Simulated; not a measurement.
Debugging the energy of protonation at one site of CH4GeS, SMILES C[S][GeH] (unnamed code through its Python package).

The cells in order, each with its output:

In [1]:
```python
import dft
import numpy as np
```

In [2]:
```python
geometry = (
    dft.Crystal.molecule()
    .atom("C", (-0.7995, 0.6375, -0.2299))
    .atom("S", (0.0001, -0.095, 1.1646))
    .atom("Ge", (1.425, -1.1701, -0.1419))
    .atom("H", (-1.2007, -0.0871, -0.9096))
    .atom("H", (-0.1382, 1.3116, -0.8307))
    .atom("H", (-1.6731, 1.3339, 0.1389))
    .atom("H", (2.4476, -1.9989, 0.763))
)
```

In [3]:
```python
setup = (
    geometry.calculation()
    .basis(gaussian="def2-SVP")
    .correlation("MP2")
    .occupations("fermi_dirac", width=0.1)
)
symbols = [site.symbol for site in geometry.cartesian_sites]
start = np.array([site.position_ang for site in geometry.cartesian_sites], dtype=float)
summary = setup.relax(force_tolerance=0.01, max_steps=30).run(threads=1, pin="off").report
end = np.array(summary["positions_ang"])

# put the proton on the side away from the neighbours, slightly off axis
away = sum((end[1] - end[j]) / np.linalg.norm(end[1] - end[j]) for j in [0, 2]) + np.array([0.15, 0.1, -0.2])
proton = end[1] + 1.4 * away / np.linalg.norm(away)
acid = dft.Crystal.molecule()
for symbol, place in zip(symbols, end):
    acid = acid.atom(symbol, place.tolist())
acid = acid.atom("H", proton.tolist())
protonated = (
    acid.calculation()
    .basis(gaussian="def2-SVP")
    .correlation("MP2")
    .occupations("fermi_dirac", width=0.1)
    .charge(1)
    .relax(force_tolerance=0.01, max_steps=80)
)
after = protonated.run(threads=1, pin="off").report
xyz = np.array(after["positions_ang"])
reach = np.linalg.norm(xyz[:-1] - xyz[-1], axis=1)
print(f"base {summary['free_energy_ev']:.5f} eV, protonated {after['free_energy_ev']:.5f} eV")
print(f"the proton ends {reach.min():.3f} A from {symbols[reach.argmin()]}{reach.argmin()}")
print(f"electronic proton affinity {23.060548 * (summary['free_energy_ev'] - after['free_energy_ev']):.1f} kcal/mol")
```
```text
Traceback (most recent call last):
  File "<cell 3>", line 9, in <module>
    summary = setup.relax(force_tolerance=0.01, max_steps=30).run(threads=1, pin="off").report
              ~~~~~~~~~~~~~~~~~~~~~~~~~~~~~~~~~~~~~~~~~~~~~~~~~~~^^^^^^^^^^^^^^^^^^^^^^
  ...
dft.RefusalError: invalid value for `basis.gaussian`: such a run doesn't read scf.occupations; remove what it names
```

Find the fault and give the corrected session.

The fault: in this program a Gaussian-basis run takes no smearing. The correction:

```diff
--- before
+++ after
@@
     .correlation("MP2")
-    .occupations("fermi_dirac", width=0.1)
 )
@@
 start = np.array([site.position_ang for site in geometry.cartesian_sites], dtype=float)
-summary = setup.relax(force_tolerance=0.01, max_steps=30).run(threads=1, pin="off").report
+summary = setup.relax(force_tolerance=0.01).run(threads=1, pin="off").report
 end = np.array(summary["positions_ang"])
@@
     .correlation("MP2")
-    .occupations("fermi_dirac", width=0.1)
     .charge(1)
```

Notebook, run cell by cell (the value of a cell's last expression is shown):

(earlier cells as before)

In [3]:
```python
setup = (
    geometry.calculation()
    .basis(gaussian="def2-SVP")
    .correlation("MP2")
)
symbols = [site.symbol for site in geometry.cartesian_sites]
start = np.array([site.position_ang for site in geometry.cartesian_sites], dtype=float)
summary = setup.relax(force_tolerance=0.01).run(threads=1, pin="off").report
end = np.array(summary["positions_ang"])

# put the proton on the side away from the neighbours, slightly off axis
away = sum((end[1] - end[j]) / np.linalg.norm(end[1] - end[j]) for j in [0, 2]) + np.array([0.15, 0.1, -0.2])
proton = end[1] + 1.4 * away / np.linalg.norm(away)
acid = dft.Crystal.molecule()
for symbol, place in zip(symbols, end):
    acid = acid.atom(symbol, place.tolist())
acid = acid.atom("H", proton.tolist())
protonated = (
    acid.calculation()
    .basis(gaussian="def2-SVP")
    .correlation("MP2")
    .charge(1)
    .relax(force_tolerance=0.01, max_steps=80)
)
after = protonated.run(threads=1, pin="off").report
xyz = np.array(after["positions_ang"])
reach = np.linalg.norm(xyz[:-1] - xyz[-1], axis=1)
print(f"base {summary['free_energy_ev']:.5f} eV, protonated {after['free_energy_ev']:.5f} eV")
print(f"the proton ends {reach.min():.3f} A from {symbols[reach.argmin()]}{reach.argmin()}")
print(f"electronic proton affinity {23.060548 * (summary['free_energy_ev'] - after['free_energy_ev']):.1f} kcal/mol")
```
```text
base -68386.64559 eV, protonated -68395.09319 eV
the proton ends 1.347 A from S1
electronic proton affinity 194.8 kcal/mol
```

Reading the output:
- Total energies depend on the basis set; only differences at equal settings carry meaning.
- The proton is put on one chosen atom, which needn't be the most basic site, so the molecule's proton affinity can be higher; the ends are stationary points, not checked by frequencies, and zero-point and thermal terms count only where printed.
- The whole script took 3.5 min on 1 thread of Arm Neoverse N1 (shared host), peak memory 0.27 GiB.
